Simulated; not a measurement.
**KHf3O: a trial structure relaxed**

The task: take a trial cell of KHf3O to zero force and stress.

Computed with an electronic-structure code (DFT PBE, scalar-relativistic, plane waves, PAW, unless a step's input says otherwise).

### 1 The system as given

It takes space group Pm-3m (No. 221, cubic). The conventional cell has a = 4.464 Å, b = 4.464 Å, c = 4.464 Å, α = 90.00°, β = 90.00°, γ = 90.00°. K (site symmetry m-3m) is surrounded by 12 Hf at 3.16 Å. Hf (site symmetry 4/mmm) has 2 O at 2.23 Å as nearest neighbours. O (site symmetry m-3m) is surrounded by 6 Hf at 2.23 Å.

Structure file:

```cif
data_structure
_symmetry_space_group_name_H-M 'P 1'
_symmetry_Int_Tables_number 1
_cell_length_a 4.4641
_cell_length_b 4.4641
_cell_length_c 4.4641
_cell_angle_alpha 90.000
_cell_angle_beta 90.000
_cell_angle_gamma 90.000
_cell_volume 88.96
loop_
_atom_site_label
_atom_site_type_symbol
_atom_site_fract_x
_atom_site_fract_y
_atom_site_fract_z
_atom_site_occupancy
K1 K 0.00000 0.00000 0.00000 1
Hf1 Hf 0.00000 0.50000 0.50000 1
Hf2 Hf 0.50000 0.00000 0.50000 1
Hf3 Hf 0.50000 0.50000 0.00000 1
O1 O 0.50000 0.50000 0.50000 1
```

A structure generator made this guess: species swapped into a database cell of RbCdF3 (Pm-3m, No. 221), with K on the Rb sites, O on the Cd sites and Hf on the F sites. The dimensions are guesses.

### 2 A first look at the guess

File input.yaml:

```yaml
crystal:
  lattice:
    - [4.46408205, 0.0, 0.0]
    - [0.0, 4.46408205, 0.0]
    - [0.0, 0.0, 4.46408205]
  atoms:
    - { symbol: K, position: [0.0, 0.0, 0.0] }
    - { symbol: Hf, position: [0.0, 0.5, 0.5] }
    - { symbol: Hf, position: [0.5, 0.0, 0.5] }
    - { symbol: Hf, position: [0.5, 0.5, 0.0] }
    - { symbol: O, position: [0.5, 0.5, 0.5] }
basis:
  ecutwfc: 420
kpoints:
  mp_grid: { grid: [4, 4, 4] }
hamiltonian:
  xc: pbe
scf:
  occupations: { method: gaussian, width: 0.1 }
  lower_state_search: "off"
output:
  forces: true
  stress: true
  eigenvalues: true
```

Launch:

```console
> dft run input.yaml --threads 1 --pin off --max-ram 2560MiB --backend cpu --events-out ev --progress --plain --runs-dir out
```

Log (excerpt; [...] marks lines left out):

```text
Warning: RAYON_NUM_THREADS=1 ignored (pool sized by the plan → 1); use --threads N
[...]
Pseudopotentials: kind: paw
Pseudopotential: K, paw, valence charge 9, recommended cutoff 420 eV (normal), K.paw
Pseudopotential: Hf, paw, valence charge 26, recommended cutoff 420 eV (normal), Hf.paw
Pseudopotential: O, paw, valence charge 6, recommended cutoff 420 eV (normal), O.paw
Functional definition: PBE
[...]
Crystal: 5 atoms, lattice volume = 88.960 Å³
Basis set: ecut = 420 eV, 1743 PW (Γ), exchange–correlation on 60×60×60 points (8 copies of the dense FFT grid, shifted against one another)
Bands: 56, of which v1, the nominal top of the filled ones, is band 47 counted from 1 (46 counted from 0)
Symmetry: 48 space group operations
Space group: Pm-3m (ITA 221), of the structure as read, at distance tolerance 4.5e-5 Å
k-points: 10 of 64
[...]
SCF iter   1: F=—  HF=-49266.683572 eV  |F-HF|=—  |Δ(HF+E_count)|=         —  Δρ=6.73e-3  dr2=7.92e-2  ethr=1.77e-3  ⟨swp⟩=5.4  Hψ=1784  notcnv=0
[...]
SCF iter   8: F=-49266.662467 eV  HF=-49266.662467 eV  |F-HF|=1.55e-8  |Δ(HF+E_count)|=   1.35e-7  Δρ=7.77e-6  dr2=5.29e-8  ethr=1.08e-10  ⟨swp⟩=7.4  Hψ=2592  notcnv=0
[...]
SCF converged after 8 iterations
Free energy (F): -49266.662467 eV
[...]
E sigma→0 (E₀):  -49266.647947 eV
Entropy (-TS):   -0.029039 eV (-5.808 meV/atom)
Fermi energy:    18.263020 eV
[...]
--- Forces (eV/Å), atoms counted from 1 ---
  atom   1  K     -0.00000000     0.00000000    -0.00000000
  atom   2  Hf     0.00000000     0.00000000     0.00000000
  atom   3  Hf     0.00000000    -0.00000000     0.00000000
  atom   4  Hf     0.00000000    -0.00000000     0.00000000
  atom   5  O      0.00000000    -0.00000000     0.00000000
[...]
--- Stress (GPa, compression-positive) ---
       14.018478       0.000000       0.000000
        0.000000      14.018478       0.000000
        0.000000       0.000000      14.018478
  P = ⅓ Tr σ = 14.0185 GPa (140.185 kbar)
--- Band table (eV; the first three rows and the last of 10) ---
[...]
```

It took 3.1 s on 1 thread of Arm Neoverse V2, shared host; peak memory 0.36 GiB.

The probe gives pressure 14.0 GPa, largest force 0.00 eV/Å, gap on this mesh none (metal). A guess like this is first relaxed loosely on the coarse mesh.

### 3 Rough relaxation on the coarse mesh

Changes to input.yaml since step 2:

```diff
@@ -24 +24,6 @@
   eigenvalues: true
+relax:
+  adjacent_minimum: "off"
+  f_tol: 0.04
+  max_steps: 70
+  cell: { stress_tol: 0.4 }
```

Launch:

```console
> dft run input.yaml --threads 1 --pin off --max-ram 2560MiB --backend cpu --events-out ev --progress --plain --runs-dir out
```

Log:

```text
Warning: RAYON_NUM_THREADS=1 ignored (pool sized by the plan → 1); use --threads N
Engine: dft, aarch64-unknown-linux-gnu
[... 5 set-up lines as earlier in the session ...]
  parameter kappa = 0.804
  parameter beta = 0.06672455060314922
  exchange = pbe_x(kappa = kappa, mu = beta*pi^2/3)
  correlation = pbe_c(beta = beta)
Crystal: 5 atoms, lattice volume = 88.960 Å³
Basis set: ecut = 420 eV, 1743 PW (Γ), exchange–correlation on 60×60×60 points (8 copies of the dense FFT grid, shifted against one another)
Bands: 56, of which v1, the nominal top of the filled ones, is band 47 counted from 1 (46 counted from 0)
[... 2 set-up lines as earlier in the session ...]
k-points: 10 of 64
Non-local potential: K, projectors of the file, l = 0: 3, l = 1: 2, l = 2: 2
Non-local potential: Hf, projectors of the file, l = 0: 3, l = 1: 2, l = 2: 2, l = 3: 3
Non-local potential: O, projectors of the file, l = 0: 2, l = 1: 2, l = 2: 1
PAW form: soft (Blöchl's): semilocal exchange-correlation on the pseudo side does not see the compensation charge
PAW one-centre angular grid: K, 110 points (default); XC on 64 Gauss nodes
PAW one-centre angular grid: Hf, 590 points (default); XC on 64 Gauss nodes
PAW one-centre angular grid: O, 110 points (default); XC on 64 Gauss nodes
Initial density: superposition of atomic densities (neutral atoms: chi_scale 0, normalization atom), corrected by the library's trained network
Initial wavefunctions: pseudopotential atomic-orbital guess
Functional: x = pbe(κ = 0.804, μ = 0.2195149727645171), c = pbe(β = 0.06672455060314922)
SCF iter   1: F=—  HF=-49266.683572 eV  |F-HF|=—  |Δ(HF+E_count)|=         —  Δρ=6.73e-3  dr2=7.92e-2  ethr=1.77e-3  ⟨swp⟩=5.4  Hψ=1784  notcnv=0
preconditioner: auto → Kerker (q_TF=auto, 2.749 Å⁻¹)  [metal: Δε(μ)=0.071 eV  Ē_g=17.319 eV  σ=0.100 eV  W_gap=0.37  n_scr=26 (ndim 8)  ℏωp=36.7 eV  f_vac=0.000  D(μ)=5.42/eV (n_scr^D=56)]
SCF iter   2: F=—  HF=-49266.669751 eV  |F-HF|=—  |Δ(HF+E_count)|=   1.38e-2  Δρ=4.25e-3  dr2=2.74e-2  ethr=8.52e-5  ⟨swp⟩=1.7  Hψ=666  notcnv=0
SCF iter   3: F=—  HF=-49266.663693 eV  |F-HF|=—  |Δ(HF+E_count)|=   6.06e-3  Δρ=2.00e-3  dr2=7.19e-3  ethr=2.95e-5  ⟨swp⟩=2.0  Hψ=871  notcnv=0
SCF iter   4: F=—  HF=-49266.662089 eV  |F-HF|=—  |Δ(HF+E_count)|=   1.60e-3  Δρ=5.03e-4  dr2=1.80e-4  ethr=7.73e-6  ⟨swp⟩=2.0  Hψ=846  notcnv=0
SCF iter   5: F=—  HF=-49266.662066 eV  |F-HF|=—  |Δ(HF+E_count)|=   2.34e-5  Δρ=9.42e-5  dr2=1.12e-5  ethr=1.93e-7  ⟨swp⟩=2.0  Hψ=743  notcnv=0
SCF iter   6: F=—  HF=-49266.662470 eV  |F-HF|=—  |Δ(HF+E_count)|=   4.05e-4  Δρ=5.58e-5  dr2=3.13e-6  ethr=1.20e-8  ⟨swp⟩=2.1  Hψ=1002  notcnv=0
SCF iter   7: F=—  HF=-49266.662467 eV  |F-HF|=—  |Δ(HF+E_count)|=   2.88e-6  Δρ=2.72e-5  dr2=6.06e-7  ethr=3.36e-9  ⟨swp⟩=2.1  Hψ=1002  notcnv=0
SCF iter   8: F=-49266.662467 eV  HF=-49266.662467 eV  |F-HF|=1.55e-8  |Δ(HF+E_count)|=   1.35e-7  Δρ=7.77e-6  dr2=5.29e-8  ethr=1.08e-10  ⟨swp⟩=8.2  Hψ=2707  notcnv=0
SCF 1 converged in 8 iterations: F = -49266.662467 eV  dr2 = 5.29e-8
relax step   1: F+E_penalty+E_count = -49266.66246720 eV  Δ(F+E_penalty+E_count) = +0.000e0 eV  max|allowed force component| = 6.332e-29 eV/Å  Δτ_max = 0.0000 Å  P = +14.018 GPa  Ω = 88.960 Å³  (8 SCF iters, dr2 threshold 1.00e-7 eV, accepted)
Crystal: 5 atoms, lattice volume = 102.615 Å³
Basis set: ecut = 420 eV, 2007 PW (Γ), exchange–correlation on 60×60×60 points (8 copies of the dense FFT grid, shifted against one another)
Initial density: handed on by an earlier stage of this run
Initial wavefunctions: those handed on with the density
iter 1 solved again at ethr=1.73e-4 eV; its pass at ethr=3.10e-3 eV (dr2=1.61e-1 eV) is discarded
SCF iter   1: F=—  HF=-49267.138287 eV  |F-HF|=—  |Δ(HF+E_count)|=         —  Δρ=9.17e-3  dr2=1.62e-1  ethr=1.73e-4  ⟨swp⟩=1.0  Hψ=2950  notcnv=0
preconditioner: auto → Resta (q_TF=auto, 2.684 Å⁻¹)  ε∞=4.9  [insulator: Δε(μ)=0.133 eV  Ē_g=17.225 eV  σ=0.100 eV  W_gap=0.65  n_scr=26 (ndim 8)  ℏωp=34.2 eV  f_vac=0.000  D(μ)=3.68/eV (n_scr^D=26)  ε∞_Penn≈4.9]
SCF iter   2: F=—  HF=-49267.106736 eV  |F-HF|=—  |Δ(HF+E_count)|=   3.16e-2  Δρ=4.42e-3  dr2=4.13e-2  ethr=1.73e-4  ⟨swp⟩=2.0  Hψ=648  notcnv=0
SCF iter   3: F=—  HF=-49267.094720 eV  |F-HF|=—  |Δ(HF+E_count)|=   1.20e-2  Δρ=9.69e-4  dr2=1.51e-3  ethr=4.44e-5  ⟨swp⟩=2.0  Hψ=708  notcnv=0
SCF iter   4: F=—  HF=-49267.094602 eV  |F-HF|=—  |Δ(HF+E_count)|=   1.17e-4  Δρ=5.66e-4  dr2=2.15e-4  ethr=1.62e-6  ⟨swp⟩=2.0  Hψ=1042  notcnv=0
SCF iter   5: F=—  HF=-49267.094313 eV  |F-HF|=—  |Δ(HF+E_count)|=   2.89e-4  Δρ=2.55e-4  dr2=3.87e-5  ethr=2.31e-7  ⟨swp⟩=2.8  Hψ=1169  notcnv=0
SCF iter   6: F=—  HF=-49267.095318 eV  |F-HF|=—  |Δ(HF+E_count)|=   1.00e-3  Δρ=5.41e-5  dr2=2.92e-6  ethr=4.17e-8  ⟨swp⟩=2.0  Hψ=997  notcnv=0
SCF iter   7: F=-49267.095318 eV  HF=-49267.095318 eV  |F-HF|=2.62e-7  |Δ(HF+E_count)|=   1.94e-7  Δρ=1.65e-5  dr2=1.95e-7  ethr=5.38e-10  ⟨swp⟩=9.1  Hψ=2881  notcnv=0
SCF 2 converged in 7 iterations: F = -49267.095318 eV  dr2 = 1.95e-7
relax step   2: F+E_penalty+E_count = -49267.09531752 eV  Δ(F+E_penalty+E_count) = -4.329e-1 eV  max|allowed force component| = 1.267e-29 eV/Å  Δτ_max = 0.0000 Å  P = -1.819 GPa  Ω = 102.615 Å³  energy of the carried Pulay correction = -1.406e-2 eV  (7 SCF iters, dr2 threshold 5.00e-7 eV, accepted)
Crystal: 5 atoms, lattice volume = 100.838 Å³
Basis set: ecut = 420 eV, 1935 PW (Γ), exchange–correlation on 60×60×60 points (8 copies of the dense FFT grid, shifted against one another)
iter 1 solved again at ethr=3.07e-6 eV; its pass at ethr=3.10e-3 eV (dr2=2.86e-3 eV) is discarded
SCF iter   1: F=—  HF=-49267.108678 eV  |F-HF|=—  |Δ(HF+E_count)|=         —  Δρ=1.24e-3  dr2=2.76e-3  ethr=3.07e-6  ⟨swp⟩=2.0  Hψ=2708  notcnv=0
preconditioner: auto → Kerker (q_TF=auto, 2.692 Å⁻¹)  [metal: Δε(μ)=0.048 eV  Ē_g=17.171 eV  σ=0.100 eV  W_gap=0.26  n_scr=26 (ndim 8)  ℏωp=34.5 eV  f_vac=0.000  D(μ)=5.08/eV (n_scr^D=56)]
SCF iter   2: F=—  HF=-49267.108163 eV  |F-HF|=—  |Δ(HF+E_count)|=   5.15e-4  Δρ=6.10e-4  dr2=5.32e-4  ethr=2.97e-6  ⟨swp⟩=2.0  Hψ=786  notcnv=0
SCF iter   3: F=—  HF=-49267.108033 eV  |F-HF|=—  |Δ(HF+E_count)|=   1.30e-4  Δρ=2.95e-4  dr2=2.15e-4  ethr=5.72e-7  ⟨swp⟩=2.0  Hψ=680  notcnv=0
SCF iter   4: F=—  HF=-49267.108858 eV  |F-HF|=—  |Δ(HF+E_count)|=   8.25e-4  Δρ=8.43e-5  dr2=4.79e-6  ethr=2.31e-7  ⟨swp⟩=2.0  Hψ=906  notcnv=0
SCF iter   5: F=—  HF=-49267.108859 eV  |F-HF|=—  |Δ(HF+E_count)|=   8.23e-7  Δρ=1.54e-5  dr2=2.15e-7  ethr=5.38e-10  ⟨swp⟩=4.6  Hψ=2844  notcnv=0
SCF iter   6: F=-49267.108858 eV  HF=-49267.108859 eV  |F-HF|=1.55e-7  |Δ(HF+E_count)|=   6.09e-7  Δρ=1.38e-5  dr2=2.07e-7  ethr=2.31e-10  ⟨swp⟩=5.6  Hψ=2252  notcnv=0
SCF 3 converged in 6 iterations: F = -49267.108858 eV  dr2 = 2.07e-7
relax step   3: F+E_penalty+E_count = -49267.10885846 eV  Δ(F+E_penalty+E_count) = -1.354e-2 eV  max|allowed force component| = 5.059e-29 eV/Å  Δτ_max = 0.0000 Å  P = -0.291 GPa  Ω = 100.838 Å³  energy of the carried Pulay correction = -1.234e-2 eV  (6 SCF iters, dr2 threshold 5.00e-7 eV, accepted)
Basis set: ecut = 420 eV, 1935 PW (Γ), exchange–correlation on 64×64×64 points (8 copies of the dense FFT grid, shifted against one another)
Initial wavefunctions: pseudopotential atomic-orbital guess (no wavefunctions were taken with the density)
iter 1 solved again at ethr=1.85e-7 eV; its pass at ethr=3.10e-3 eV (dr2=1.72e-4 eV) is discarded
SCF iter   1: F=—  HF=-49267.130467 eV  |F-HF|=—  |Δ(HF+E_count)|=         —  Δρ=7.32e-4  dr2=9.89e-5  ethr=1.85e-7  ⟨swp⟩=3.0  Hψ=3245  notcnv=0
preconditioner: auto → Kerker (q_TF=auto, 2.692 Å⁻¹)  [metal: Δε(μ)=0.057 eV  Ē_g=17.177 eV  σ=0.100 eV  W_gap=0.31  n_scr=26 (ndim 8)  ℏωp=34.5 eV  f_vac=0.000  D(μ)=4.97/eV (n_scr^D=32)]
SCF iter   2: F=—  HF=-49267.130034 eV  |F-HF|=—  |Δ(HF+E_count)|=   4.33e-4  Δρ=3.44e-4  dr2=2.88e-5  ethr=1.06e-7  ⟨swp⟩=2.0  Hψ=872  notcnv=0
SCF iter   3: F=—  HF=-49267.130058 eV  |F-HF|=—  |Δ(HF+E_count)|=   2.41e-5  Δρ=1.77e-4  dr2=5.28e-6  ethr=3.09e-8  ⟨swp⟩=2.8  Hψ=892  notcnv=0
SCF iter   4: F=—  HF=-49267.130064 eV  |F-HF|=—  |Δ(HF+E_count)|=   5.91e-6  Δρ=4.16e-5  dr2=3.71e-7  ethr=5.68e-9  ⟨swp⟩=2.0  Hψ=860  notcnv=0
SCF iter   5: F=—  HF=-49267.130064 eV  |F-HF|=—  |Δ(HF+E_count)|=   7.69e-8  Δρ=6.85e-6  dr2=3.33e-8  ethr=3.99e-10  ⟨swp⟩=2.1  Hψ=1020  notcnv=0
SCF iter   6: F=—  HF=-49267.130064 eV  |F-HF|=—  |Δ(HF+E_count)|=  7.28e-10  Δρ=1.41e-6  dr2=5.77e-9  ethr=3.59e-11  ⟨swp⟩=2.0  Hψ=1024  notcnv=0
SCF iter   7: F=-49267.130064 eV  HF=-49267.130064 eV  |F-HF|=3.86e-10  |Δ(HF+E_count)|=   1.53e-9  Δρ=4.62e-7  dr2=4.26e-10  ethr=3.44e-12  ⟨swp⟩=4.8  Hψ=2146  notcnv=0
SCF 4 converged in 7 iterations: F = -49267.130064 eV  dr2 = 4.26e-10
relax step   4: F+E_penalty+E_count = -49267.13006359 eV  Δ(F+E_penalty+E_count) = -2.121e-2 eV  max|allowed force component| = 5.932e-29 eV/Å  Δτ_max = 0.0000 Å  P = -0.021 GPa  Ω = 100.838 Å³  stress off target by 2.06e-2 GPa  SCF on the basis re-selected at this cell (its energy is not comparable with the rows above)  (7 SCF iters)
basis re-selected at this cell: Δ(F+E_penalty+E_count) = -2.121e-2 eV, ΔP = +0.271 GPa vs the last step (what re-selecting the basis moved, of the pressure what is left beyond the Pulay correction that the steps carried, after the strain that the cell walked since its last selection, with what the two solves' SCF thresholds leave and, on support functions, any second-order correction that the steps lacked; it is no measure of the basis error at this ecutwfc). The dense FFT grid was sized anew with the basis: this SCF ran on 32×32×32 points, the steps before it on 30×30×30, so part of this shift can come from that change (see relax.cell in the input reference). This SCF's stress stands 2.06e-2 GPa from its target on what of the cell is left free (relax.cell.stress_tol is 4.00e-1 GPa) and its largest allowed force component is 5.93e-29 eV/Å (relax.f_tol is 4.00e-2 eV/Å): within both
SCF converged after 7 iterations
Free energy (F): -49267.130064 eV
Harris-Foulkes:  -49267.130064 eV  (|F-HF|=3.86e-10)
Internal energy: -49267.105199 eV  (E = F + TS)
E sigma→0 (E₀):  -49267.117631 eV
Entropy (-TS):   -0.024865 eV (-4.973 meV/atom)
Fermi energy:    15.882111 eV
--- Per-component energies (eV) ---
  E_band       = -203.947367
  E_kinetic    = 1701.576584
  E_local      = -18337.519059  (includes V_loc(G=0)·N_el)
  E_nonlocal   = -3672.368128
  E_hartree    = 8475.866455
  E_xc         = -1107.398138
  E_vxc        = -1055.608094  (∫ρ·V_xc dr)
  E_paw        = -21720.448085  (= ΣΔE_a)
  E_vpaw       = 4208.234991  (= ΣTr[D̂ρ^β])
  E_aug_tail   = 0.002431  (compensation charges beyond the density's cutoff)
  E_ewald      = -14606.817259
  E_smearing   = -0.024865  (= −TS)
  E_closure    = 0.000000  (closes the sum)
  Σ components = -49267.130064   (vs F -49267.130064, Δ=0.00e0)
--- Forces (eV/Å), atoms counted from 1 ---
  atom   1  K     -0.00000000    -0.00000000    -0.00000000
  atom   2  Hf    -0.00000000    -0.00000000     0.00000000
  atom   3  Hf    -0.00000000     0.00000000     0.00000000
  atom   4  Hf    -0.00000000    -0.00000000     0.00000000
  atom   5  O     -0.00000000    -0.00000000    -0.00000000
  max |Σ_I F_I| component: 2.92e-28 eV/Å
--- Stress (GPa, compression-positive) ---
       -0.020609       0.000000      -0.000000
        0.000000      -0.020609       0.000000
       -0.000000       0.000000      -0.020609
  P = ⅓ Tr σ = -0.0206 GPa (-0.206 kbar)
--- Band table (eV; the first three rows and the last of 10) ---
  k-point 0: bands = ["-46.4622", "-46.4249", "-46.4249", "-15.3137", "-15.3137", "-15.3137", "-15.0669", "-15.0669", "-15.0669", "-14.9311", "-14.9311", "-14.9311", "-13.7244", "-4.7222", "2.5755", "2.5755", "2.5755", "3.5421", "3.5421", "3.5421", "3.5424", "3.5424", "3.5424", "3.5701", "3.5854", "3.5854", "3.5854", "3.5964", "3.5964", "3.5964", "3.6109", "3.6109", "3.6202", "3.6202", "3.6202", "3.6321", "3.6321", "3.6321", "10.3888", "10.3888", "10.3888", "10.9234", "13.6494", "13.6494", "14.2238", "14.2238", "14.2238", "17.8365", "17.8365", "17.8365", "18.5502", "19.4175", "19.4175", "19.9422", "19.9422", "19.9422"]
  k-point 1: bands = ["-46.4575", "-46.4296", "-46.4248", "-15.2835", "-15.2835", "-15.2759", "-15.0774", "-15.0774", "-15.0696", "-15.0078", "-14.9517", "-14.9517", "-13.7108", "-4.5695", "2.5080", "2.5682", "2.5682", "3.5359", "3.5396", "3.5396", "3.5428", "3.5434", "3.5434", "3.5750", "3.5872", "3.5872", "3.5905", "3.5970", "3.5972", "3.5972", "3.6054", "3.6109", "3.6198", "3.6198", "3.6251", "3.6286", "3.6286", "3.6287", "9.4571", "10.2473", "10.2473", "11.7019", "13.8190", "14.2373", "14.4530", "14.8042", "14.8042", "17.3075", "17.6919", "18.0448", "18.0448", "18.7981", "18.7981", "18.9238", "19.3601", "19.7718"]
  k-point 2: bands = ["-46.4498", "-46.4373", "-46.4248", "-15.2435", "-15.2435", "-15.1671", "-15.1547", "-15.0984", "-15.0984", "-15.0723", "-14.9716", "-14.9716", "-13.6977", "-4.4117", "2.4420", "2.5610", "2.5610", "3.5295", "3.5368", "3.5368", "3.5436", "3.5446", "3.5446", "3.5829", "3.5882", "3.5882", "3.5939", "3.5967", "3.5981", "3.6005", "3.6005", "3.6109", "3.6183", "3.6183", "3.6248", "3.6248", "3.6250", "3.6358", "8.7541", "10.1236", "10.1236", "13.0394", "13.3112", "14.7707", "15.2245", "15.6541", "15.6541", "16.6064", "16.7251", "17.5042", "17.5042", "17.8426", "18.5166", "18.5166", "19.0156", "19.6457"]
  k-point 9: bands = ["-46.4372", "-46.4372", "-46.4372", "-15.6059", "-15.2598", "-15.2598", "-15.2598", "-14.9430", "-14.9430", "-14.9430", "-14.9280", "-14.9280", "-13.7175", "-3.8330", "2.5315", "2.5315", "2.5315", "3.5307", "3.5307", "3.5307", "3.5450", "3.5450", "3.5450", "3.5817", "3.5817", "3.5875", "3.5875", "3.5875", "3.6114", "3.6114", "3.6114", "3.6336", "3.6336", "3.6336", "3.6409", "3.6409", "3.6409", "3.6512", "8.3016", "8.3016", "8.3016", "14.2847", "14.6437", "14.6437", "14.6437", "16.6144", "16.6144", "16.6144", "17.2239", "17.2239", "17.2239", "18.5571", "18.5571", "20.3205", "20.3205", "20.3205"]
--- Relaxed structure (3 steps of the walk, 3 accepted, 1 SCFs on fresh bases) ---
  F+E_penalty+E_count = -49267.13006359 eV   max|allowed force component| = 5.932e-29 eV/Å   (the final SCF, on the basis selected at the relaxed cell)
  cell:  # Å, volume = 100.8381 Å³
    - [4.6545202865423425, -1.661114577033991e-33, 3.0814879110195774e-33]
    - [-1.0191379289049122e-33, 4.6545202865423425, 1.6049416203226964e-34]
    - [3.0814879110195774e-33, 1.6049416203226964e-34, 4.654520286542341]
  atoms:
    - { symbol: K, position: [-1.0021712675868753e-35, 1.7324530208690928e-35, 1.1684508052534576e-36] }
    - { symbol: Hf, position: [9.527368104366168e-36, 0.49999999999999994, 0.49999999999999994] }
    - { symbol: Hf, position: [0.49999999999999994, -1.9998484936004283e-36, 0.49999999999999994] }
    - { symbol: Hf, position: [0.49999999999999994, 0.49999999999999994, -6.291658182147966e-37] }
    - { symbol: O, position: [0.49999999999999994, 0.49999999999999994, 0.49999999999999994] }
```

Wall time 14 s (1 thread of Arm Neoverse V2, shared host); peak memory 0.39 GiB.

Step by step:

```
step  energy from step 1 (eV/cell)  largest force component (eV/Å)  pressure (GPa)  volume (Å³)
   1                        0.0000                          0.0000           14.02        88.96
   2                       -0.4329                          0.0000           -1.82       102.62
   3                       -0.4464                          0.0000           -0.29       100.84
   4                       -0.4676                          0.0000           -0.02       100.84
```

Step 1 is the start. Step 4 repeats the geometry before it on a plane-wave basis chosen anew for that cell, so its energy need not be comparable with the rows above.

|  | before | after | change |
| --- | --- | --- | --- |
| a (Å) | 4.464 | 4.655 | +4.3 % |
| b (Å) | 4.464 | 4.655 | +4.3 % |
| c (Å) | 4.464 | 4.655 | +4.3 % |
| volume (Å³/atom) | 17.79 | 20.17 | +13.4 % |
| shortest distance (Å) | 2.232 | 2.327 | +4.3 % |
| space group (0.01 Å) | Pm-3m | Pm-3m | same |

Forces and stress were held to the start's 48 operations: a distortion of lower symmetry was not tested.

(Part 1 of 2 ends here.)
